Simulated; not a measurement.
# La2ZnIrO6: the cost of one run

Computed with an electronic-structure code (DFT PBE+U (U_eff = 2 eV on Ir 5d), scalar-relativistic, plane waves, PAW, unless a step's input says otherwise).

### Step 1. Starting point

Symmetry: P2_1/c, No. 14, monoclinic system. The conventional cell has a = 5.605 Å, b = 5.830 Å, c = 9.666 Å, α = 90.00°, β = 124.91°, γ = 90.00°. Around La (site symmetry 1) lie 6 O at 2.41 to 2.66 Å. Around Zn (site symmetry -1) lie 6 O at 2.10 to 2.17 Å. Ir (site symmetry -1) has 6 O at 2.02 to 2.09 Å as nearest neighbours. O (site symmetry 1) has 1 Ir at 2.02 Å and 1 Zn at 2.10 Å and 2 La at 2.42 to 2.50 Å as nearest neighbours. Around O (site symmetry 1) lie 1 Ir at 2.09 Å and 1 Zn at 2.11 Å and 2 La at 2.41 to 2.63 Å. O (site symmetry 1) has 1 Ir at 2.02 Å and 1 Zn at 2.17 Å and 2 La at 2.44 to 2.66 Å as nearest neighbours.

Structure file:

```xyz
20
Lattice="5.6054 0.0000 0.0215 0.0000 5.8305 0.0000 -5.5618 0.0000 7.9050" Properties=species:S:1:pos:R:3 pbc="T T T"
La    2.7190    3.2554    1.9764
La    0.1055    0.3401    1.9976
La   -0.0619    5.4903    5.9289
La   -2.6754    2.5751    5.9501
Zn    0.0218    2.9152    3.9632
Zn    2.8027    0.0000    0.0107
Ir    0.0000    2.9152    0.0000
Ir   -2.7809    0.0000    3.9525
O     0.5656    3.0701    5.9850
O    -3.3029    0.1549    5.8940
O    -0.5220    2.7604    1.9415
O     3.3465    5.6756    2.0325
O     1.1433    4.6550    3.5554
O     1.6812    1.7398    0.4186
O    -1.0996    1.1755    4.3711
O    -1.6376    4.0907    7.5079
O    -1.0134    1.2338    7.5327
O    -1.7238    4.1491    4.3463
O     1.0571    4.5967    0.3938
O     1.7674    1.6814    3.5802
```

This cell comes from an earlier session at PBE+U (U_eff = 2 eV on Ir 5d): 12.953 Å³/atom at 0.03 GPa, on a 6×4×4 mesh.

### Step 2. Coarse mesh, to find the state of the open shells

input.yaml reads:

```yaml
crystal:
  lattice:
    - [5.6054176483, 0.0, 0.0214833913]
    - [0.0, 5.8304800257, 0.0]
    - [-5.5617746316, 0.0, 7.9050091557]
  atoms:
    - { symbol: La, position: [0.7311619023, 0.5583381853, 0.2480255354] }
    - { symbol: La, position: [0.2688380977, 0.0583381853, 0.2519744646] }
    - { symbol: La, position: [0.7311619023, 0.9416618147, 0.7480255354] }
    - { symbol: La, position: [0.2688380977, 0.4416618147, 0.7519744646] }
    - { symbol: Zn, position: [0.5, 0.5, 0.5] }
    - { symbol: Zn, position: [0.5, 0.0, 0.0] }
    - { symbol: Ir, position: [0.0, 0.5, 0.0], spin: 1.0 }
    - { symbol: Ir, position: [0.0, 0.0, 0.5], spin: -1.0 }
    - { symbol: O, position: [0.8498341573, 0.5265640066, 0.7548029625] }
    - { symbol: O, position: [0.1501658427, 0.0265640066, 0.7451970375] }
    - { symbol: O, position: [0.1501658427, 0.4734359934, 0.2451970375] }
    - { symbol: O, position: [0.8498341573, 0.9734359934, 0.2548029625] }
    - { symbol: O, position: [0.6484751877, 0.7983946068, 0.4480011673] }
    - { symbol: O, position: [0.3515248123, 0.2983946068, 0.0519988327] }
    - { symbol: O, position: [0.3515248123, 0.2016053932, 0.5519988327] }
    - { symbol: O, position: [0.6484751877, 0.7016053932, 0.9480011673] }
    - { symbol: O, position: [0.7626344531, 0.2116138493, 0.9508338989] }
    - { symbol: O, position: [0.2373655469, 0.7116138493, 0.5491661011] }
    - { symbol: O, position: [0.2373655469, 0.7883861507, 0.0491661011] }
    - { symbol: O, position: [0.7626344531, 0.2883861507, 0.4508338989] }
basis:
  ecutwfc: 420
  ecutrho_ratio: 4
kpoints:
  mp_grid: { grid: [3, 3, 2] }
hamiltonian:
  xc: pbe
  hubbard: { sites: [{ species: Ir, l: d, u_eff: 2.0 }] }
scf:
  occupations: { method: gaussian, width: 0.05 }
output:
  forces: true
  stress: true
  eigenvalues: true
  populations: true
  hubbard: { sites: [{ species: La, l: f }, { species: Ir, l: d }] }
magnetization:
  spin_polarized: true
```

Run with:

```sh
$ dft run input.yaml --threads 8 --pin off --max-ram 22528MiB --backend cpu --events-out ev --progress --plain --runs-dir out
```

What time and memory should one allow on 8 threads of Arm Neoverse N1, shared host?

About 35 s, with a peak of 1.9 GiB.
